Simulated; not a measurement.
**GaSnP: what a guessed cell relaxes into**

The task: take a trial cell of GaSnP to zero force and stress, then test the end with a random kick.

Method: DFT PBE, scalar-relativistic, plane waves, PAW.

## Step 1: The starting structure

The structure is hexagonal, space group P6mm (No. 183). The conventional cell has a = 3.319 Å, b = 3.319 Å, c = 8.584 Å, α = 90.00°, β = 90.00°, γ = 120.00°. Around Ga (site symmetry 6mm) lie 1 P at 2.08 Å. Sn (site symmetry 6mm) is surrounded by 1 Ga at 2.62 Å. P (site symmetry 6mm) has 1 Ga at 2.08 Å as nearest neighbours.

As a file:

```
Ga Sn P
1.0
     3.31860    0.00000    0.00000
    -1.65930    2.87399    0.00000
     0.00000    0.00000    8.58372
Ga Sn P
1 1 1
Direct
  0.00000 0.00000 0.14178
  0.00000 0.00000 0.44657
  0.00000 0.00000 0.89934
```

Recipe of the guess: random cell by space group and Wyckoff sites (P6mm, No. 183). The dimensions are guesses.

## Step 2: The guess as it stands, on a coarse mesh

The input, input.yaml:

```yaml
crystal:
  lattice:
    - [3.31859846, 0.0, 0.0]
    - [-1.65929923, 2.87399057, 0.0]
    - [0.0, 0.0, 8.58372399]
  atoms:
    - { symbol: Ga, position: [0.0, 0.0, 0.14177702] }
    - { symbol: Sn, position: [0.0, 0.0, 0.44657395] }
    - { symbol: P, position: [0.0, 0.0, 0.8993445] }
basis:
  ecutwfc: 420
kpoints:
  mp_grid: { grid: [6, 6, 2] }
hamiltonian:
  xc: pbe
scf:
  occupations: { method: gaussian, width: 0.1 }
  lower_state_search: "off"
output:
  forces: true
  stress: true
  eigenvalues: true
```

Launch:

```sh
> dft run input.yaml --threads 1 --pin off --max-ram 2048MiB --backend cpu --events-out ev --progress --plain --runs-dir out
```

Standard output, shortened:

```text
Warning: RAYON_NUM_THREADS=1 ignored (pool sized by the plan → 1); use --threads N
[...]
Pseudopotentials: kind: paw
Pseudopotential: Ga, paw, valence charge 13, recommended cutoff 420 eV (normal), Ga.paw
Pseudopotential: Sn, paw, valence charge 14, recommended cutoff 420 eV (normal), Sn.paw
Pseudopotential: P, paw, valence charge 5, recommended cutoff 420 eV (normal), P.paw
Functional definition: PBE
[...]
Crystal: 3 atoms, lattice volume = 81.868 Å³
Basis set: ecut = 420 eV, 1637 PW (Γ), exchange–correlation on 48×48×120 points (8 copies of the dense FFT grid, shifted against one another)
Bands: 20, of which v1, the nominal top of the filled ones, is band 16 counted from 1 (15 counted from 0)
Symmetry: 12 space group operations
[...]
Free energy (F): -10560.978426 eV
[...]
E sigma→0 (E₀):  -10560.974623 eV
Entropy (-TS):   -0.007607 eV (-2.536 meV/atom)
Fermi energy:    6.585172 eV
[...]
--- Forces (eV/Å), atoms counted from 1 ---
  atom   1  Ga     0.00000000     0.00000000     2.55742054
  atom   2  Sn     0.00000000     0.00000000     0.47043840
  atom   3  P      0.00000000     0.00000000    -3.02791182
[...]
--- Stress (GPa, compression-positive) ---
       -4.973804       0.000000       0.000000
        0.000000      -4.973804       0.000000
       -0.000000       0.000000      14.640554
  P = ⅓ Tr σ = 1.5643 GPa (15.643 kbar)
--- Band table (eV; the first three rows and the last of 14) ---
  k-point 0: bands = ["-15.0082", "-15.0082", "-15.0072", "-14.8748", "-14.8748", "-8.7977", "-8.5662", "-8.5662", "-8.4774", "-8.4774", "-5.1749", "-3.2534", "-0.3020", "3.9786", "6.6468", "8.6309", "8.6309", "13.3380", "13.3380", "13.8841"]
[...]
```

Run time: 2.2 s. Hardware: 1 thread of Arm Neoverse V2, shared host; peak memory 0.31 GiB.

Read-out: pressure 1.6 GPa, largest force 3.03 eV/Å, gap on this mesh none (metal). A guess like this is first relaxed loosely on the coarse mesh.

## Step 3: Rough relaxation on the coarse mesh

Edit input.yaml of step 2 so:

```diff
@@ -22 +22,6 @@
   eigenvalues: true
+relax:
+  adjacent_minimum: "off"
+  f_tol: 0.04
+  max_steps: 70
+  cell: { stress_tol: 0.4 }
```

Launch:

```sh
> dft run input.yaml --threads 1 --pin off --max-ram 2048MiB --backend cpu --events-out ev --progress --plain --runs-dir out
```

Standard output:

```text
Warning: RAYON_NUM_THREADS=1 ignored (pool sized by the plan → 1); use --threads N
Engine: dft, aarch64-unknown-linux-gnu
[... 5 set-up lines as earlier in the session ...]
  parameter kappa = 0.804
  parameter beta = 0.06672455060314922
  exchange = pbe_x(kappa = kappa, mu = beta*pi^2/3)
  correlation = pbe_c(beta = beta)
Crystal: 3 atoms, lattice volume = 81.868 Å³
Basis set: ecut = 420 eV, 1637 PW (Γ), exchange–correlation on 48×48×120 points (8 copies of the dense FFT grid, shifted against one another)
Bands: 20, of which v1, the nominal top of the filled ones, is band 16 counted from 1 (15 counted from 0)
[... 1 set-up line as earlier in the session ...]
Space group: P6mm (ITA 183), of the structure as read, at distance tolerance 4.3e-5 Å
k-points: 14 of 72
Non-local potential: Ga, projectors of the file, l = 0: 2, l = 1: 2, l = 2: 3, l = 3: 1
Non-local potential: Sn, projectors of the file, l = 0: 2, l = 1: 2, l = 2: 2, l = 3: 2
Non-local potential: P, projectors of the file, l = 0: 2, l = 1: 2, l = 2: 2
PAW form: soft (Blöchl's): semilocal exchange-correlation on the pseudo side does not see the compensation charge
PAW one-centre angular grid: Ga, 590 points (default); XC on 64 Gauss nodes
PAW one-centre angular grid: Sn, 590 points (default); XC on 64 Gauss nodes
PAW one-centre angular grid: P, 110 points (default); XC on 64 Gauss nodes
Initial density: superposition of atomic densities (neutral atoms: chi_scale 0, normalization atom), corrected by the library's trained network
Initial wavefunctions: pseudopotential atomic-orbital guess
Functional: x = pbe(κ = 0.804, μ = 0.2195149727645171), c = pbe(β = 0.06672455060314922)
SCF iter   1: F=—  HF=-10560.987873 eV  |F-HF|=—  |Δ(HF+E_count)|=         —  Δρ=3.31e-3  dr2=4.41e-2  ethr=1.77e-3  ⟨swp⟩=6.4  Hψ=1537  notcnv=0
preconditioner: auto → LDOS  [metal: Δε(μ)=0.092 eV  Ē_g=15.622 eV  σ=0.100 eV  W_gap=0.42  n_scr=24 (ndim 8)  ℏωp=23.2 eV  f_vac=0.048  D(μ)=1.52/eV (n_scr^D=4)  β→1.0]
SCF iter   2: F=—  HF=-10560.985317 eV  |F-HF|=—  |Δ(HF+E_count)|=   2.56e-3  Δρ=3.19e-3  dr2=3.25e-2  ethr=1.38e-4  ⟨swp⟩=2.4  Hψ=674  notcnv=0  defer=5
SCF iter   3: F=—  HF=-10560.978636 eV  |F-HF|=—  |Δ(HF+E_count)|=   6.68e-3  Δρ=6.42e-4  dr2=1.05e-3  ethr=1.01e-4  ⟨swp⟩=2.0  Hψ=549  notcnv=0  defer=5
SCF iter   4: F=—  HF=-10560.978429 eV  |F-HF|=—  |Δ(HF+E_count)|=   2.06e-4  Δρ=1.69e-4  dr2=3.80e-5  ethr=3.28e-6  ⟨swp⟩=2.4  Hψ=502  notcnv=0  defer=5
SCF iter   5: F=—  HF=-10560.978426 eV  |F-HF|=—  |Δ(HF+E_count)|=   3.44e-6  Δρ=8.57e-5  dr2=7.86e-6  ethr=1.19e-7  ⟨swp⟩=2.0  Hψ=431  notcnv=0  defer=5
SCF iter   6: F=—  HF=-10560.978426 eV  |F-HF|=—  |Δ(HF+E_count)|=   1.65e-7  Δρ=3.30e-5  dr2=1.84e-6  ethr=2.46e-8  ⟨swp⟩=2.0  Hψ=426  notcnv=0  defer=5
SCF iter   7: F=—  HF=-10560.978426 eV  |F-HF|=—  |Δ(HF+E_count)|=   4.79e-8  Δρ=1.06e-5  dr2=1.26e-7  ethr=5.75e-9  ⟨swp⟩=2.0  Hψ=438  notcnv=0  defer=5
SCF iter   8: F=-10560.978426 eV  HF=-10560.978426 eV  |F-HF|=1.67e-9  |Δ(HF+E_count)|=   7.23e-8  Δρ=2.94e-6  dr2=9.07e-9  ethr=3.13e-10  ⟨swp⟩=8.3  Hψ=1230  notcnv=0
SCF 1 converged in 8 iterations: F = -10560.978426 eV  dr2 = 9.07e-9
relax step   1: F+E_penalty+E_count = -10560.97842613 eV  Δ(F+E_penalty+E_count) = +0.000e0 eV  max|allowed force component| = 3.028e0 eV/Å  Δτ_max = 0.0000 Å  P = +1.564 GPa  Ω = 81.868 Å³  (8 SCF iters, dr2 threshold 1.00e-7 eV, accepted)
Crystal: 3 atoms, lattice volume = 74.932 Å³
Basis set: ecut = 420 eV, 1445 PW (Γ), exchange–correlation on 48×48×120 points (8 copies of the dense FFT grid, shifted against one another)
Initial density: handed on by an earlier stage of this run
Initial wavefunctions: those handed on with the density
iter 1 solved again at ethr=2.43e-4 eV; its pass at ethr=3.10e-3 eV (dr2=7.76e-2 eV) is discarded
SCF iter   1: F=—  HF=-10561.508108 eV  |F-HF|=—  |Δ(HF+E_count)|=         —  Δρ=8.32e-3  dr2=7.81e-2  ethr=2.43e-4  ⟨swp⟩=1.3  Hψ=1990  notcnv=0
preconditioner: auto → LDOS  [insulator: Δε(μ)=0.208 eV  Ē_g=15.856 eV  σ=0.100 eV  W_gap=0.84  n_scr=12 (ndim 8)  ℏωp=24.3 eV  f_vac=0.021  D(μ)=0.55/eV (n_scr^D=2)  ε∞_Penn≈3.3  β→1.0]
SCF iter   2: F=—  HF=-10561.509917 eV  |F-HF|=—  |Δ(HF+E_count)|=   1.81e-3  Δρ=4.96e-3  dr2=1.16e-1  ethr=2.43e-4  ⟨swp⟩=2.7  Hψ=582  notcnv=0
SCF iter   3: F=—  HF=-10561.492834 eV  |F-HF|=—  |Δ(HF+E_count)|=   1.71e-2  Δρ=9.93e-4  dr2=1.74e-3  ethr=2.43e-4  ⟨swp⟩=2.1  Hψ=554  notcnv=0
SCF iter   4: F=—  HF=-10561.492637 eV  |F-HF|=—  |Δ(HF+E_count)|=   1.98e-4  Δρ=1.89e-4  dr2=3.16e-5  ethr=5.43e-6  ⟨swp⟩=2.1  Hψ=487  notcnv=0
SCF iter   5: F=—  HF=-10561.492638 eV  |F-HF|=—  |Δ(HF+E_count)|=   1.47e-6  Δρ=5.89e-5  dr2=2.69e-6  ethr=9.87e-8  ⟨swp⟩=2.4  Hψ=511  notcnv=0
SCF iter   6: F=—  HF=-10561.492638 eV  |F-HF|=—  |Δ(HF+E_count)|=   5.02e-7  Δρ=2.45e-5  dr2=3.28e-7  ethr=9.37e-10  ⟨swp⟩=9.6  Hψ=1680  notcnv=0
SCF iter   7: F=-10561.492638 eV  HF=-10561.492638 eV  |F-HF|=1.01e-8  |Δ(HF+E_count)|=   5.42e-8  Δρ=6.42e-6  dr2=2.92e-8  ethr=9.37e-10  ⟨swp⟩=6.1  Hψ=1341  notcnv=0
SCF 2 converged in 7 iterations: F = -10561.492638 eV  dr2 = 2.92e-8
relax step   2: F+E_penalty+E_count = -10561.49263767 eV  Δ(F+E_penalty+E_count) = -5.142e-1 eV  max|allowed force component| = 1.014e0 eV/Å  Δτ_max = 0.0954 Å  P = -0.520 GPa  Ω = 74.932 Å³  energy of the carried Pulay correction = +1.215e-3 eV  (7 SCF iters, dr2 threshold 3.00e-7 eV, accepted)
Crystal: 3 atoms, lattice volume = 68.675 Å³
Basis set: ecut = 420 eV, 1349 PW (Γ), exchange–correlation on 48×48×120 points (8 copies of the dense FFT grid, shifted against one another)
iter 1 solved again at ethr=2.50e-4 eV; its pass at ethr=3.10e-3 eV (dr2=8.00e-2 eV) is discarded
SCF iter   1: F=—  HF=-10561.721072 eV  |F-HF|=—  |Δ(HF+E_count)|=         —  Δρ=9.40e-3  dr2=7.96e-2  ethr=2.50e-4  ⟨swp⟩=1.3  Hψ=1920  notcnv=0
preconditioner: auto → Kerker (q_TF=auto, 2.402 Å⁻¹)  [metal: Δε(μ)=0.017 eV  Ē_g=16.101 eV  σ=0.100 eV  W_gap=0.09  n_scr=12 (ndim 8)  ℏωp=25.3 eV  f_vac=0.000  D(μ)=2.04/eV (n_scr^D=6)]
SCF iter   2: F=—  HF=-10561.713192 eV  |F-HF|=—  |Δ(HF+E_count)|=   7.88e-3  Δρ=5.72e-3  dr2=3.14e-2  ethr=2.49e-4  ⟨swp⟩=1.2  Hψ=286  notcnv=0
SCF iter   3: F=—  HF=-10561.709007 eV  |F-HF|=—  |Δ(HF+E_count)|=   4.19e-3  Δρ=7.26e-4  dr2=7.74e-4  ethr=9.82e-5  ⟨swp⟩=1.9  Hψ=328  notcnv=0
SCF iter   4: F=—  HF=-10561.708972 eV  |F-HF|=—  |Δ(HF+E_count)|=   3.48e-5  Δρ=4.20e-4  dr2=1.25e-4  ethr=2.42e-6  ⟨swp⟩=2.0  Hψ=431  notcnv=0
SCF iter   5: F=—  HF=-10561.708953 eV  |F-HF|=—  |Δ(HF+E_count)|=   1.90e-5  Δρ=1.64e-4  dr2=4.49e-5  ethr=3.89e-7  ⟨swp⟩=2.1  Hψ=436  notcnv=0
SCF iter   6: F=—  HF=-10561.708951 eV  |F-HF|=—  |Δ(HF+E_count)|=   2.32e-6  Δρ=6.72e-5  dr2=1.67e-5  ethr=1.40e-7  ⟨swp⟩=2.0  Hψ=487  notcnv=0
SCF iter   7: F=—  HF=-10561.708950 eV  |F-HF|=—  |Δ(HF+E_count)|=   6.70e-7  Δρ=2.39e-5  dr2=1.47e-6  ethr=5.23e-8  ⟨swp⟩=1.3  Hψ=284  notcnv=0
SCF iter   8: F=-10561.708950 eV  HF=-10561.708950 eV  |F-HF|=1.64e-7  |Δ(HF+E_count)|=   2.88e-8  Δρ=8.73e-6  dr2=2.14e-7  ethr=9.37e-10  ⟨swp⟩=7.7  Hψ=1521  notcnv=0
SCF 3 converged in 8 iterations: F = -10561.708950 eV  dr2 = 2.14e-7
relax step   3: F+E_penalty+E_count = -10561.70895014 eV  Δ(F+E_penalty+E_count) = -2.163e-1 eV  max|allowed force component| = 8.418e-1 eV/Å  Δτ_max = 0.1949 Å  P = -0.806 GPa  Ω = 68.675 Å³  energy of the carried Pulay correction = +2.407e-3 eV  (8 SCF iters, dr2 threshold 3.00e-7 eV, accepted)
[... 12 lines left out ...]
relax step   4: F+E_penalty+E_count = -10562.01846571 eV  Δ(F+E_penalty+E_count) = -3.095e-1 eV  max|allowed force component| = 7.969e-1 eV/Å  Δτ_max = 0.1952 Å  P = -0.670 GPa  Ω = 64.617 Å³  energy of the carried Pulay correction = +3.234e-3 eV  (7 SCF iters, dr2 threshold 3.00e-7 eV, accepted)
[... 13 lines left out ...]
relax step   5: F+E_penalty+E_count = -10561.79670181 eV  Δ(F+E_penalty+E_count) = +2.218e-1 eV  max|allowed force component| = 2.602e0 eV/Å  Δτ_max = 0.1950 Å  P = +6.056 GPa  Ω = 60.727 Å³  energy of the carried Pulay correction = +4.072e-3 eV  (8 SCF iters, dr2 threshold 3.00e-7 eV, rejected (line search))
[... 14 lines left out ...]
relax step   6: F+E_penalty+E_count = -10562.07974667 eV  Δ(F+E_penalty+E_count) = -6.128e-2 eV  max|allowed force component| = 1.550e-1 eV/Å  Δτ_max = 0.0932 Å  P = -0.413 GPa  Ω = 63.609 Å³  energy of the carried Pulay correction = +3.447e-3 eV  (9 SCF iters, accepted)
[... 11 lines left out ...]
relax step   7: F+E_penalty+E_count = -10562.08275718 eV  Δ(F+E_penalty+E_count) = -3.011e-3 eV  max|allowed force component| = 6.254e-2 eV/Å  Δτ_max = 0.0181 Å  P = +0.124 GPa  Ω = 63.270 Å³  energy of the carried Pulay correction = +3.519e-3 eV  (7 SCF iters, dr2 threshold 3.00e-7 eV, accepted)
[... 9 lines left out ...]
relax step   8: F+E_penalty+E_count = -10562.08300382 eV  Δ(F+E_penalty+E_count) = -2.466e-4 eV  max|allowed force component| = 1.192e-2 eV/Å  Δτ_max = 0.0072 Å  P = +0.029 GPa  Ω = 63.307 Å³  energy of the carried Pulay correction = +3.511e-3 eV  (5 SCF iters, dr2 threshold 2.44e-7 eV, accepted)
Basis set: ecut = 420 eV, 1203 PW (Γ), exchange–correlation on 48×48×108 points (8 copies of the dense FFT grid, shifted against one another)
Initial wavefunctions: pseudopotential atomic-orbital guess (no wavefunctions were taken with the density)
iter 1 solved again at ethr=3.50e-7 eV; its pass at ethr=3.10e-3 eV (dr2=1.12e-4 eV) is discarded
SCF iter   1: F=—  HF=-10562.080507 eV  |F-HF|=—  |Δ(HF+E_count)|=         —  Δρ=2.18e-4  dr2=9.03e-6  ethr=3.50e-7  ⟨swp⟩=3.3  Hψ=2139  notcnv=0
preconditioner: auto → Kerker (q_TF=auto, 2.435 Å⁻¹)  [metal: Δε(μ)=0.072 eV  Ē_g=16.375 eV  σ=0.100 eV  W_gap=0.39  n_scr=12 (ndim 8)  ℏωp=26.4 eV  f_vac=0.000  D(μ)=2.00/eV (n_scr^D=6)]
SCF iter   2: F=—  HF=-10562.080503 eV  |F-HF|=—  |Δ(HF+E_count)|=   3.80e-6  Δρ=1.98e-4  dr2=1.12e-5  ethr=2.82e-8  ⟨swp⟩=2.5  Hψ=499  notcnv=0
SCF iter   3: F=—  HF=-10562.080505 eV  |F-HF|=—  |Δ(HF+E_count)|=   1.68e-6  Δρ=4.45e-5  dr2=6.02e-7  ethr=2.82e-8  ⟨swp⟩=2.0  Hψ=418  notcnv=0
SCF iter   4: F=—  HF=-10562.080505 eV  |F-HF|=—  |Δ(HF+E_count)|=   4.58e-7  Δρ=9.50e-6  dr2=9.52e-8  ethr=1.88e-9  ⟨swp⟩=2.1  Hψ=436  notcnv=0
SCF iter   5: F=—  HF=-10562.080505 eV  |F-HF|=—  |Δ(HF+E_count)|=   6.88e-8  Δρ=3.58e-6  dr2=1.57e-8  ethr=2.98e-10  ⟨swp⟩=2.0  Hψ=436  notcnv=0
SCF iter   6: F=—  HF=-10562.080505 eV  |F-HF|=—  |Δ(HF+E_count)|=   2.22e-9  Δρ=1.02e-6  dr2=2.21e-9  ethr=4.90e-11  ⟨swp⟩=2.2  Hψ=465  notcnv=0
SCF iter   7: F=-10562.080505 eV  HF=-10562.080505 eV  |F-HF|=1.71e-10  |Δ(HF+E_count)|=  2.76e-10  Δρ=3.05e-7  dr2=2.11e-10  ethr=6.00e-12  ⟨swp⟩=5.4  Hψ=1078  notcnv=0
SCF 9 converged in 7 iterations: F = -10562.080505 eV  dr2 = 2.11e-10
relax step   9: F+E_penalty+E_count = -10562.08050461 eV  Δ(F+E_penalty+E_count) = +2.499e-3 eV  max|allowed force component| = 1.131e-2 eV/Å  Δτ_max = 0.0000 Å  P = +0.012 GPa  Ω = 63.307 Å³  stress off target by 1.58e-1 GPa  SCF on the basis re-selected at this cell (its energy is not comparable with the rows above)  (7 SCF iters)
basis re-selected at this cell: Δ(F+E_penalty+E_count) = +2.499e-3 eV, ΔP = -0.017 GPa vs the last step (what re-selecting the basis moved, of the pressure what is left beyond the Pulay correction that the steps carried, after the strain that the cell walked since its last selection, with what the two solves' SCF thresholds leave and, on support functions, any second-order correction that the steps lacked; it is no measure of the basis error at this ecutwfc). The dense FFT grid was sized anew with the basis: this SCF ran on 24×24×54 points, the steps before it on 24×24×60, so part of this shift can come from that change (see relax.cell in the input reference). This SCF's stress stands 1.58e-1 GPa from its target on what of the cell is left free (relax.cell.stress_tol is 4.00e-1 GPa) and its largest allowed force component is 1.13e-2 eV/Å (relax.f_tol is 4.00e-2 eV/Å): within both
SCF converged after 7 iterations
Free energy (F): -10562.080505 eV
Harris-Foulkes:  -10562.080505 eV  (|F-HF|=1.71e-10)
Internal energy: -10562.070503 eV  (E = F + TS)
E sigma→0 (E₀):  -10562.075504 eV
Entropy (-TS):   -0.010002 eV (-3.334 meV/atom)
Fermi energy:    9.684840 eV
--- Per-component energies (eV) ---
  E_band       = -114.669763
  E_kinetic    = 368.954710
  E_local      = -3134.275802  (includes V_loc(G=0)·N_el)
  E_nonlocal   = 424.306457
  E_hartree    = 1605.173869
  E_xc         = -511.980363
  E_vxc        = -213.252888  (∫ρ·V_xc dr)
  E_paw        = -6692.502521  (= ΣΔE_a)
  E_vpaw       = -770.750296  (= ΣTr[D̂ρ^β])
  E_aug_tail   = -0.000115  (compensation charges beyond the density's cutoff)
  E_ewald      = -2621.746738
  E_smearing   = -0.010002  (= −TS)
  E_closure    = -0.000000  (closes the sum)
  Σ components = -10562.080505   (vs F -10562.080505, Δ=0.00e0)
--- Forces (eV/Å), atoms counted from 1 ---
  atom   1  Ga     0.00000000    -0.00000000    -0.00695768
  atom   2  Sn    -0.00000000     0.00000000     0.01131244
  atom   3  P      0.00000000    -0.00000000    -0.00435794
  max |Σ_I F_I| component: 3.18e-6 eV/Å
--- Stress (GPa, compression-positive) ---
       -0.060537       0.000000       0.000000
       -0.000000      -0.060537       0.000000
        0.000000       0.000000       0.158220
  P = ⅓ Tr σ = 0.0124 GPa (0.124 kbar)
--- Band table (eV; the first three rows and the last of 14) ---
  k-point 0: bands = ["-12.1126", "-12.0828", "-12.0828", "-11.8078", "-11.8078", "-5.2832", "-5.1953", "-5.1953", "-5.0616", "-5.0616", "-2.9931", "-0.8184", "0.9442", "7.1449", "7.8922", "13.6873", "13.6873", "16.9417", "18.8656", "19.8480"]
  k-point 1: bands = ["-12.1125", "-12.0828", "-12.0828", "-11.8078", "-11.8078", "-5.2798", "-5.1953", "-5.1953", "-5.0616", "-5.0616", "-2.8973", "-1.3637", "2.3328", "4.2797", "12.0101", "13.1325", "13.6975", "13.6975", "19.2347", "19.2347"]
  k-point 2: bands = ["-12.1257", "-12.0292", "-11.9932", "-11.8590", "-11.8191", "-5.2565", "-5.2018", "-5.1504", "-5.0936", "-5.0679", "-2.4468", "-0.2179", "1.5306", "7.6082", "8.5020", "10.9804", "12.9214", "15.3120", "16.1388", "17.7499"]
  k-point 13: bands = ["-11.9456", "-11.9456", "-11.9305", "-11.9305", "-11.8489", "-5.1433", "-5.1433", "-5.1413", "-5.1297", "-5.1297", "1.0836", "4.6498", "6.3405", "6.3405", "7.5368", "7.5368", "7.9962", "8.5972", "10.4520", "10.4520"]
--- Relaxed structure (8 steps of the walk, 7 accepted, 1 SCFs on fresh bases) ---
  F+E_penalty+E_count = -10562.08050461 eV   max|allowed force component| = 1.131e-2 eV/Å   (the final SCF, on the basis selected at the relaxed cell)
  cell:  # Å, volume = 63.3072 Å³
    - [3.0184981602240075, 1.2817404992494202e-33, -3.925171723776463e-34]
    - [-1.5092490801120038, 2.6140960880305815, 2.812410468639925e-34]
    - [-4.5686954890269995e-33, -2.538164160570555e-34, 8.02307063780064]
  atoms:
    - { symbol: Ga, position: [-4.0684726847906957e-35, -2.9783287144729477e-35, 0.14346427295542782] }
    - { symbol: Sn, position: [3.9902038691874075e-36, 5.956657428945896e-35, 0.5058985790457368] }
    - { symbol: P, position: [3.669452297871968e-35, -2.9783287144729477e-35, 0.8383326179988356] }
```

Wall time 21 s (1 thread of Arm Neoverse V2, shared host); peak memory 0.33 GiB.

The steps of the relaxation:

| step | energy from step 1 (eV/cell) | largest force component (eV/Å) | pressure (GPa) | volume (Å³) |
| --- | --- | --- | --- | --- |
| 1 | 0.0000 | 3.0279 | 1.56 | 81.87 |
| 2 | -0.5142 | 1.0143 | -0.52 | 74.93 |
| 3 | -0.7305 | 0.8418 | -0.81 | 68.68 |
| 4 | -1.0400 | 0.7969 | -0.67 | 64.62 |
| 5 | -0.8183 | 2.6023 | 6.06 | 60.73 |
| 6 | -1.1013 | 0.1550 | -0.41 | 63.61 |
| 7 | -1.1043 | 0.0625 | 0.12 | 63.27 |
| 8 | -1.1046 | 0.0119 | 0.03 | 63.31 |
| 9 | -1.1021 | 0.0113 | 0.01 | 63.31 |

Step 1 is the start. Step 9 repeats the geometry before it on a plane-wave basis chosen anew for that cell, so its energy need not be comparable with the rows above. Step 5 was tried and not accepted.

|  | before | after | change |
| --- | --- | --- | --- |
| a (Å) | 3.319 | 3.018 | -9.0 % |
| b (Å) | 3.319 | 3.018 | -9.0 % |
| c (Å) | 8.584 | 8.023 | -6.5 % |
| volume (Å³/atom) | 27.29 | 21.10 | -22.7 % |
| shortest distance (Å) | 2.081 | 2.448 | +17.6 % |
| space group (0.01 Å) | P6mm | P6mm | same |

The run keeps the 12 symmetry operations of the start, so it could not have lowered the symmetry.

(Part 1 of 3 ends here.)
